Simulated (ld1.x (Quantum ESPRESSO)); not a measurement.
# Au: a PAW potential and its near relatives

Aim: generate and test one potential in full, then change a few of its settings and see what happens to hardness, ghosts and transferability.

Method: ld1.x (Quantum ESPRESSO) 7.5, PBE, scalar-relativistic.

1 further run of the same task is left out (it didn't finish).

## Step 1: Starting point

Typed settings, in words:

```
element                 : gold (Au, Z = 79)
type                    : PAW
frozen core             : [Kr] 4d10 4f14 5s2
valence charge          : 17
reference configuration : 5p6 5d10 6s0.5 6p0 (charge +0.5)
partial waves           : 6s (bound): rcut 1.75, rcutus 2.40 bohr; 6s channel at -0.35 Ry: rcut 1.75, rcutus 2.40 bohr; 5p (bound): rcut 1.75, rcutus 2.15 bohr; 6p (bound, empty): rcut 1.75, rcutus 2.15 bohr; 5d (bound): rcut 1.15, rcutus 1.45 bohr; 5d channel at 0.5 Ry: rcut 1.15, rcutus 1.45 bohr
local potential         : all-electron potential smoothed inside 0.96 bohr (lloc = -1)
core correction         : not asked for
augmentation charge     : BESSEL, radius 0.85 bohr
```

## Step 2: Generation of the first potential

Input file Au.in:

```
 &input
   title='Au', zed=79., rel=1, dft='PBE', iswitch=3,
   config='[Xe] 4f14 5d10 6s0.5 6p0',
   nld=3, rlderiv=2.60, eminld=-7.0, emaxld=5.0, deld=0.02
 /
 &inputp
   pseudotype=3, lpaw=.true., tm=.true., lloc=-1, rcloc=0.96,
   nlcc=.false.,
   which_augfun='BESSEL', rmatch_augfun=0.85,
   file_pseudopw='Au.UPF', file_wfcaegen='ae.wfc', file_wfcncgen='nc.wfc', file_beta='beta', file_chi='chi', file_wfcusgen='us.wfc'
 /
6
6S  1  0   0.50   0.00  1.75  2.40  0.0
6S  1  0   0.00  -0.35  1.75  2.40  0.0
5P  2  1   6.00   0.00  1.75  2.15  0.0
6P  3  1   0.00   0.00  1.75  2.15  0.0
5D  3  2  10.00   0.00  1.15  1.45  0.0
5D  3  2   0.00   0.50  1.15  1.45  0.0
 &test
   configts(1)='5p6 5d10 6s0.5 6p0'
 /
```

The run is started by

```sh
$ ld1.x < Au.in > Au.out
```

Output in Au.out (without the banner and most projector matrices):

```text
     Program LD1 v.7.5
     --------------------------- All-electron run ----------------------------

     Au
     scalar relativistic calculation

     atomic number is 79.00
     dft =PBE   lsd =0 sic =0 latt =0  beta=0.20 tr2=1.0E-14
     Exchange-correlation= PBE
                           (   1   4   3   4   0   0   0)
     mesh =1279 r(mesh) = 100.03820 a.u. xmin = -7.00 dx = 0.01250
     1 Ry =  13.60569312 eV, c = 137.03599908

     n l     nl                  e(Ry)          e(Ha)          e(eV)
     1 0     1S 1( 2.00)     -5938.1517     -2969.0758    -80792.6696
     2 0     2S 1( 2.00)     -1047.9428      -523.9714    -14257.9879
     2 1     2P 1( 6.00)      -905.8337      -452.9169    -12324.4957
     3 0     3S 1( 2.00)      -247.5686      -123.7843     -3368.3428
     3 1     3P 1( 6.00)      -206.3584      -103.1792     -2807.6494
     4 0     4S 1( 2.00)       -53.9692       -26.9846      -734.2887
     4 1     4P 1( 6.00)       -40.4594       -20.2297      -550.4788
     3 2     3D 1(10.00)      -162.3852       -81.1926     -2209.3638
     5 0     5S 1( 2.00)        -8.2661        -4.1330      -112.4660
     5 1     5P 1( 6.00)        -4.6971        -2.3485       -63.9069
     4 2     4D 1(10.00)       -24.2522       -12.1261      -329.9683
     4 3     4F 1(14.00)        -6.2616        -3.1308       -85.1940
     5 2     5D 1(10.00)        -0.8056        -0.4028       -10.9612
     6 0     6S 1( 0.50)        -0.6891        -0.3445        -9.3753
     6 1     6P 1( 0.00)        -0.2624        -0.1312        -3.5702

     final scf error:  4.4E-15 reached in  33 iterations

     Etot =  -38023.473458 Ry,  -19011.736729 Ha, -517335.711335 eV

     Ekin =   42555.554696 Ry,   21277.777348 Ha,  578997.817870 eV
     Encl =  -94603.460737 Ry,  -47301.730369 Ha,-1287145.655164 eV
     Eh   =   14748.817354 Ry,    7374.408677 Ha,  200667.882851 eV
     Exc  =    -724.384771 Ry,    -362.192385 Ha,   -9855.756891 eV

     normalization and overlap integrals

     s(1S/1S) =  1.000000  <r> =   0.0169  <r2> =    0.0004  r(max) =   0.0104
     s(2S/2S) =  1.000000  <r> =   0.0711  <r2> =    0.0060  r(max) =   0.0604
     s(2P/2P) =  1.000000  <r> =   0.0642  <r2> =    0.0050  r(max) =   0.0501
     s(3S/3S) =  1.000000  <r> =   0.1838  <r2> =    0.0386  r(max) =   0.1704
     s(3P/3P) =  1.000000  <r> =   0.1851  <r2> =    0.0397  r(max) =   0.1683
     s(4S/4S) =  1.000000  <r> =   0.4070  <r2> =    0.1869  r(max) =   0.3841
     s(4P/4P) =  1.000000  <r> =   0.4335  <r2> =    0.2136  r(max) =   0.4038
     s(3D/3D) =  1.000000  <r> =   0.1677  <r2> =    0.0329  r(max) =   0.1378
     s(5S/5S) =  1.000000  <r> =   0.9273  <r2> =    0.9650  r(max) =   0.8441
     s(5P/5P) =  1.000000  <r> =   1.0735  <r2> =    1.3047  r(max) =   0.9565
     s(4D/4D) =  1.000000  <r> =   0.4584  <r2> =    0.2428  r(max) =   0.4088
     s(4F/4F) =  1.000000  <r> =   0.4987  <r2> =    0.3016  r(max) =   0.3746
     s(5D/5D) =  1.000000  <r> =   1.5968  <r2> =    3.0661  r(max) =   1.2129
     s(6S/6S) =  1.000000  <r> =   2.7436  <r2> =    8.6113  r(max) =   2.2661
     s(6P/6P) =  1.000000  <r> =   4.0880  <r2> =   19.4352  r(max) =   3.2562

     ------------------------ End of All-electron run ------------------------

     --------------------- Generating PAW atomic setup --------------------

      Generating local potential from pseudized AE potential:
      Matching radius rcloc =   0.9600

      Local pseudo, rcloc= 0.957 Estimated cut-off energy=    27.27 Ry

      Computing core charge for PAW:

       r > 0.77 : true rho core
       r < 0.77 : rho core = a sin(br)/r    a=  44.15  b=   3.39

      Integrated core pseudo-charge :  14.32
      Wfc-us  6S rcutus= 2.412  Estimated cut-off energy=     7.80 Ry
      Wfc-us  6S rcutus= 2.412  Estimated cut-off energy=     8.34 Ry
      Wfc-us  5P rcutus= 2.129  Estimated cut-off energy=    19.74 Ry
      Wfc-us  6P rcutus= 2.129  Estimated cut-off energy=    14.97 Ry
      Wfc-us  5D rcutus= 1.463  Estimated cut-off energy=    53.01 Ry
      Wfc-us  5D rcutus= 1.463  Estimated cut-off energy=    56.58 Ry

     Required augmentation: BESSEL   radius:    0.850000
     Suggested rho cutoff for augmentation: 135.90 Ry

     Estimated PAW energy = -898.331372 Ryd

     The PAW screened D coefficients
     2.53489     2.08950     0.00000     0.00000     0.00000     0.00000
     2.08950     1.72297     0.00000     0.00000     0.00000     0.00000
     0.00000     0.00000    -1.29413    -0.43885     0.00000     0.00000
     0.00000     0.00000    -0.43885     0.07734     0.00000     0.00000
     0.00000     0.00000     0.00000     0.00000     1.64046     1.26894
     0.00000     0.00000     0.00000     0.00000     1.26894     0.98748

     The PAW descreened D coefficients (US)
    -5.75310    -4.72278     0.00000     0.00000     0.00000     0.00000
    -4.72278    -3.87693     0.00000     0.00000     0.00000     0.00000
     0.00000     0.00000    28.93148     7.15603     0.00000     0.00000
     0.00000     0.00000     7.15603     0.92342     0.00000     0.00000
     0.00000     0.00000     0.00000     0.00000     0.34828     0.40733
     0.00000     0.00000     0.00000     0.00000     0.40733     0.42303

     ------------------- End of pseudopotential generation -------------------

     [... the all-electron block is printed once more ...]


     Computing logarithmic derivative in   2.58396
     Computing logarithmic derivative in   2.58396
     Computing the partial wave expansion
     R is outside the sphere for l=    0 j= 0.00
     R is outside the sphere for l=    0 j= 0.00
     R is outside the sphere for l=    1 j= 0.00
     R is outside the sphere for l=    1 j= 0.00
     R is outside the sphere for l=    2 j= 0.00
     R is outside the sphere for l=    2 j= 0.00

     ---------------------- Testing the pseudopotential ----------------------

     Au
     scalar relativistic calculation

     atomic number is 79.00   valence charge is 17.00
     dft = SLA  PW   PBX  PBC   lsd =0 sic =0 latt =0  beta=0.20 tr2=1.0E-14
     mesh =1279 r(mesh) = 100.03820 xmin = -7.00 dx = 0.01250

     n l     nl             e AE (Ry)        e PS (Ry)    De AE-PS (Ry)
     2 1     5P   1( 6.00)       -4.69707       -4.69707        0.00001
     3 2     5D   1(10.00)       -0.80563       -0.80564        0.00001
     1 0     6S   1( 0.50)       -0.68907       -0.68907        0.00000
     3 1     6P   1( 0.00)       -0.26240       -0.26240       -0.00000

     eps = 6.2E-15  iter =  5

     Etot =  -38023.473458 Ry,  -19011.736729 Ha, -517335.711335 eV
     Etotps =  -898.331418 Ry,    -449.165709 Ha,  -12222.421592 eV

     Ekin =     366.356440 Ry,     183.178220 Ha,    4984.533301 eV
     Encl =    -714.269799 Ry,    -357.134900 Ha,   -9718.135697 eV
     Ehrt =     173.966659 Ry,      86.983330 Ha,    2366.936983 eV
     Ecxc =    -724.384718 Ry,    -362.192359 Ha,   -9855.756179 eV

     ---------------------- End of pseudopotential test ----------------------
```

Run time: 2.1 s. Hardware: 1 thread, shared host. This counts the later configuration tests of the new file too.

All-electron and pseudo partial waves u(r) = r·R(r), from the program's wave files:

| r (bohr) | 6p AE | 6p PS |
| --- | --- | --- |
| 0.120 | -0.0832 | -0.0011 |
| 0.240 | 0.0506 | -0.0040 |
| 0.360 | 0.1243 | -0.0080 |
| 0.480 | 0.0264 | -0.0117 |
| 0.600 | -0.1011 | -0.0137 |
| 0.720 | -0.1841 | -0.0121 |
| 0.840 | -0.2097 | -0.0055 |
| 0.960 | -0.1893 | 0.0075 |
| 1.080 | -0.1388 | 0.0276 |
| 1.200 | -0.0720 | 0.0552 |
| 1.320 | 0.0013 | 0.0899 |
| 1.440 | 0.0747 | 0.1306 |
| 1.560 | 0.1445 | 0.1759 |
| 1.680 | 0.2088 | 0.2237 |
| 1.800 | 0.2664 | 0.2721 |
| 1.920 | 0.3173 | 0.3187 |
| 2.040 | 0.3616 | 0.3617 |
| 2.160 | 0.3995 | 0.3995 |
| 2.280 | 0.4315 | 0.4315 |
| 2.400 | 0.4581 | 0.4581 |
| 2.520 | 0.4798 | 0.4798 |
| 2.640 | 0.4971 | 0.4971 |
| 2.760 | 0.5104 | 0.5104 |
| 2.880 | 0.5201 | 0.5201 |
| 3.000 | 0.5267 | 0.5267 |
| 3.120 | 0.5305 | 0.5305 |

## Step 3: Testing the new file in other configurations

Input file Au.test.in:

```
 &input
   title='Au', zed=79., rel=1, dft='PBE', iswitch=2,
   config='[Xe] 4f14 5d10 6s0.5 6p0'
 /
 &test
   file_pseudo='Au.UPF', nconf=8,
   configts(1)='5p6 5d10 6s0.5 6p0',
   configts(2)='5p6 5d10 6s1 6p0',
   configts(3)='5p6 5d10 6s0 6p0',
   configts(4)='5p6 5d9 6s0 6p0',
   configts(5)='5p6 5d9 6s1 6p1',
   configts(6)='5p6 5d8 6s0 6p0',
   configts(7)='5p6 5d9 6s2 6p0',
   configts(8)='5p6 5d9 6s1 6p0'
 /
```

The run is started by

```sh
$ ld1.x < Au.test.in > Au.test.out
```

Au.test.out, the pseudopotential blocks:

```text
     ---------------------- Testing the pseudopotential ----------------------

     Au
     scalar relativistic calculation

     atomic number is 79.00   valence charge is 17.00
     dft =SLA  PW   PBX  PBC   lsd =0 sic =0 latt =0  beta=0.20 tr2=1.0E-14
     mesh =1279 r(mesh) = 100.03820 xmin = -7.00 dx = 0.01250

     n l     nl             e AE (Ry)        e PS (Ry)    De AE-PS (Ry)
     2 1     5P   1( 6.00)       -4.69707       -4.69707        0.00001
     3 2     5D   1(10.00)       -0.80563       -0.80564        0.00001
     1 0     6S   1( 0.50)       -0.68907       -0.68907        0.00000
     3 1     6P   1( 0.00)       -0.26240       -0.26240       -0.00000

     eps = 6.2E-15  iter =  5

     Etot =  -38023.473458 Ry,  -19011.736729 Ha, -517335.711335 eV
     Etotps =  -898.331418 Ry,    -449.165709 Ha,  -12222.421592 eV

     Ekin =     366.356440 Ry,     183.178220 Ha,    4984.533301 eV
     Encl =    -714.269799 Ry,    -357.134900 Ha,   -9718.135697 eV
     Ehrt =     173.966659 Ry,      86.983330 Ha,    2366.936983 eV
     Ecxc =    -724.384718 Ry,    -362.192359 Ha,   -9855.756179 eV

     ---------------------- End of pseudopotential test ----------------------

     ---------------------- Testing the pseudopotential ----------------------

     Au
     [...]
     n l     nl             e AE (Ry)        e PS (Ry)    De AE-PS (Ry)
     2 1     5P   1( 6.00)       -4.39388       -4.39399        0.00012
     3 2     5D   1(10.00)       -0.50544       -0.50545        0.00001
     1 0     6S   1( 1.00)       -0.42349       -0.42359        0.00010
     3 1     6P   1( 0.00)       -0.05661       -0.05658       -0.00003

     eps = 7.9E-15  iter = 16

     Etot =  -38023.750736 Ry,  -19011.875368 Ha, -517339.483893 eV
     Etotps =  -898.608878 Ry,    -449.304439 Ha,  -12226.196635 eV
     dEtot_ae =      -0.277278 Ry
     dEtot_ps =      -0.277461 Ry,   Delta E=       0.000183 Ry

     [...]
     ---------------------- End of pseudopotential test ----------------------

     ---------------------- Testing the pseudopotential ----------------------

     Au
     [...]
     n l     nl             e AE (Ry)        e PS (Ry)    De AE-PS (Ry)
     2 1     5P   1( 6.00)       -5.02315       -5.02324        0.00009
     3 2     5D   1(10.00)       -1.12658       -1.12653       -0.00006
     1 0     6S   1( 0.00)       -0.97100       -0.97068       -0.00032
     3 1     6P   1( 0.00)       -0.49333       -0.49335        0.00002

     eps = 5.4E-15  iter = 14

     Etot =  -38023.059216 Ry,  -19011.529608 Ha, -517330.075284 eV
     Etotps =  -897.917029 Ry,    -448.958515 Ha,  -12216.783549 eV
     dEtot_ae =       0.414242 Ry
     dEtot_ps =       0.414388 Ry,   Delta E=      -0.000146 Ry

     [...]
     ---------------------- End of pseudopotential test ----------------------

     ---------------------- Testing the pseudopotential ----------------------

     Au
     [...]
     n l     nl             e AE (Ry)        e PS (Ry)    De AE-PS (Ry)
     2 1     5P   1( 6.00)       -5.97514       -5.97736        0.00222
     3 2     5D   1( 9.00)       -2.00902       -2.00965        0.00063
     1 0     6S   1( 0.00)       -1.67262       -1.67223       -0.00039
     3 1     6P   1( 0.00)       -1.07406       -1.07502        0.00096

     eps = 8.7E-16  iter = 12

     Etot =  -38021.500442 Ry,  -19010.750221 Ha, -517308.867094 eV
     Etotps =  -896.357810 Ry,    -448.178905 Ha,  -12195.569296 eV
     dEtot_ae =       1.973015 Ry
     dEtot_ps =       1.973607 Ry,   Delta E=      -0.000592 Ry

     [...]
     ---------------------- End of pseudopotential test ----------------------

     ---------------------- Testing the pseudopotential ----------------------

     Au
     [...]
     n l     nl             e AE (Ry)        e PS (Ry)    De AE-PS (Ry)
     2 1     5P   1( 6.00)       -4.75440       -4.75589        0.00150
     3 2     5D   1( 9.00)       -0.80785       -0.80807        0.00023
     1 0     6S   1( 1.00)       -0.59863       -0.59855       -0.00008
     3 1     6P   1( 1.00)       -0.15364       -0.15358       -0.00005

     eps = 3.3E-16  iter = 18

     Etot =  -38023.199732 Ry,  -19011.599866 Ha, -517331.987110 eV
     Etotps =  -898.057827 Ry,    -449.028913 Ha,  -12218.699198 eV
     dEtot_ae =       0.273725 Ry
     dEtot_ps =       0.273591 Ry,   Delta E=       0.000135 Ry

     [...]
     ---------------------- End of pseudopotential test ----------------------

     ---------------------- Testing the pseudopotential ----------------------

     Au
     [...]
     n l     nl             e AE (Ry)        e PS (Ry)    De AE-PS (Ry)
     2 1     5P   1( 6.00)       -7.03233       -7.03914        0.00681  !
     3 2     5D   1( 8.00)       -2.98610       -2.98873        0.00262
     1 0     6S   1( 0.00)       -2.44533       -2.44542        0.00009
     3 1     6P   1( 0.00)       -1.73688       -1.74294        0.00606  !

     eps = 8.4E-15  iter = 12

     Etot =  -38019.010518 Ry,  -19009.505259 Ha, -517274.989951 eV
     Etotps =  -893.865803 Ry,    -446.932902 Ha,  -12161.663809 eV
     dEtot_ae =       4.462939 Ry
     dEtot_ps =       4.465615 Ry,   Delta E=      -0.002675 Ry

     [...]
     ---------------------- End of pseudopotential test ----------------------

     ---------------------- Testing the pseudopotential ----------------------

     Au
     [...]
     n l     nl             e AE (Ry)        e PS (Ry)    De AE-PS (Ry)
     2 1     5P   1( 6.00)       -4.59597       -4.59792        0.00195
     3 2     5D   1( 9.00)       -0.65775       -0.65813        0.00038
     1 0     6S   1( 2.00)       -0.48970       -0.48982        0.00012
     3 1     6P   1( 0.00)       -0.08110       -0.08094       -0.00016

     eps = 1.4E-15  iter = 15

     Etot =  -38023.626286 Ry,  -19011.813143 Ha, -517337.790677 eV
     Etotps =  -898.484769 Ry,    -449.242385 Ha,  -12224.508045 eV
     dEtot_ae =      -0.152829 Ry
     dEtot_ps =      -0.153351 Ry,   Delta E=       0.000523 Ry

     [...]
     ---------------------- End of pseudopotential test ----------------------

     ---------------------- Testing the pseudopotential ----------------------

     Au
     [...]
     n l     nl             e AE (Ry)        e PS (Ry)    De AE-PS (Ry)
     2 1     5P   1( 6.00)       -5.24728       -5.24899        0.00171
     3 2     5D   1( 9.00)       -1.29887       -1.29940        0.00052
     1 0     6S   1( 1.00)       -1.05448       -1.05464        0.00016
     3 1     6P   1( 0.00)       -0.54241       -0.54256        0.00015

     eps = 9.2E-15  iter = 11

     Etot =  -38022.859664 Ry,  -19011.429832 Ha, -517327.360245 eV
     Etotps =  -897.717608 Ry,    -448.858804 Ha,  -12214.070285 eV
     dEtot_ae =       0.613794 Ry
     dEtot_ps =       0.613810 Ry,   Delta E=      -0.000016 Ry

     [...]
     ---------------------- End of pseudopotential test ----------------------
```

Excitation and ionisation energies from 5p6 5d10 6s0.5 6p0, with the error of the potential.

| valence configuration | charge | ΔE all-electron (eV) | error AE − PS (meV) |
| --- | --- | --- | --- |
| 5p6 5d10 6s1 6p0 | 0 | -3.773 | +2.5 |
| 5p6 5d10 6s0 6p0 | +1 | 5.636 | -2.0 |
| 5p6 5d9 6s0 6p0 | +2 | 26.844 | -8.1 |
| 5p6 5d9 6s1 6p1 | 0 | 3.724 | +1.8 |
| 5p6 5d8 6s0 6p0 | +3 | 60.721 | -36 |
| 5p6 5d9 6s2 6p0 | 0 | -2.079 | +7.1 |
| 5p6 5d9 6s1 6p0 | +1 | 8.351 | -0.2 |

## Step 4: Scattering by logarithmic derivatives

Taken from the files of the generation run. The phase is arctan(r·u′/u) with u = r·R, unwrapped, with energies in Ry. A pole is an energy at which the radial function vanishes at the test radius. The pseudo phase is shifted by a multiple of π to meet the all-electron one at the reference energy. Levels narrower than the energy grid can be missing from the poles. Left out: s, where the overlap operator is not positive , so their phases aren't trusted. The last column is the largest difference on the grid between −1 and +1 Ry.

| channel | radius (bohr) | reference (Ry) | poles AE | poles PS | window around the reference with phases within 0.05 rad (Ry) | largest difference near zero (rad) |
| --- | --- | --- | --- | --- | --- | --- |
| p | 2.58 | -0.26 | -4.66, 3.10 | -4.66, 2.35, 4.46 | below 2.1 | 0.016 |
| d | 2.58 | -0.81 | -0.45 | -0.45 | the whole range | 0.000 |

Phases (rad) along the scan:

| E (Ry) | p AE | p PS | d AE | d PS |
| --- | --- | --- | --- | --- |
| -7.00 | 1.412 | 1.412 | 1.422 | 1.422 |
| -6.48 | 1.403 | 1.403 | 1.416 | 1.416 |
| -5.96 | 1.393 | 1.393 | 1.409 | 1.409 |
| -5.44 | 1.377 | 1.376 | 1.400 | 1.400 |
| -4.92 | 1.319 | 1.318 | 1.391 | 1.391 |
| -4.40 | -1.732 | -1.733 | 1.379 | 1.379 |
| -3.88 | -1.771 | -1.772 | 1.365 | 1.365 |
| -3.36 | -1.796 | -1.796 | 1.346 | 1.346 |
| -2.84 | -1.823 | -1.824 | 1.321 | 1.321 |
| -2.32 | -1.859 | -1.860 | 1.281 | 1.281 |
| -1.80 | -1.910 | -1.911 | 1.204 | 1.204 |
| -1.28 | -1.991 | -1.992 | 0.932 | 0.932 |
| -0.76 | -2.142 | -2.143 | -1.233 | -1.233 |
| -0.24 | -2.503 | -2.503 | -1.659 | -1.659 |
| 0.28 | -3.404 | -3.411 | -1.781 | -1.781 |
| 0.80 | -4.156 | -4.172 | -1.885 | -1.885 |
| 1.32 | -4.438 | -4.461 | -2.034 | -2.034 |
| 1.84 | -4.567 | -4.603 | -2.342 | -2.343 |
| 2.36 | -4.643 | -4.714 | -3.143 | -3.147 |
| 2.88 | -4.695 | -5.007 | -4.014 | -4.016 |
| 3.40 | -4.735 | -7.651 | -4.354 | -4.356 |
| 3.92 | -4.772 | -7.798 | -4.502 | -4.503 |
| 4.44 | -4.807 | -7.852 | -4.584 | -4.585 |
| 4.96 | -4.847 | -7.890 | -4.638 | -4.639 |

## Step 5: Plane-wave convergence, by spherical Bessel functions

A separate test, outside the generator: the pseudo-atom's Hamiltonian at the reference potential is diagonalised in spherical Bessel functions j_l(qr) that vanish at 20 bohr, with q² up to the cutoff.

No cutoffs are read. The overlap operator is not positive in s (lowest eigenvalue -0.209), so the test is not defined there. The ghost test is not conclusive.

(Continued in part 2 of 2.)
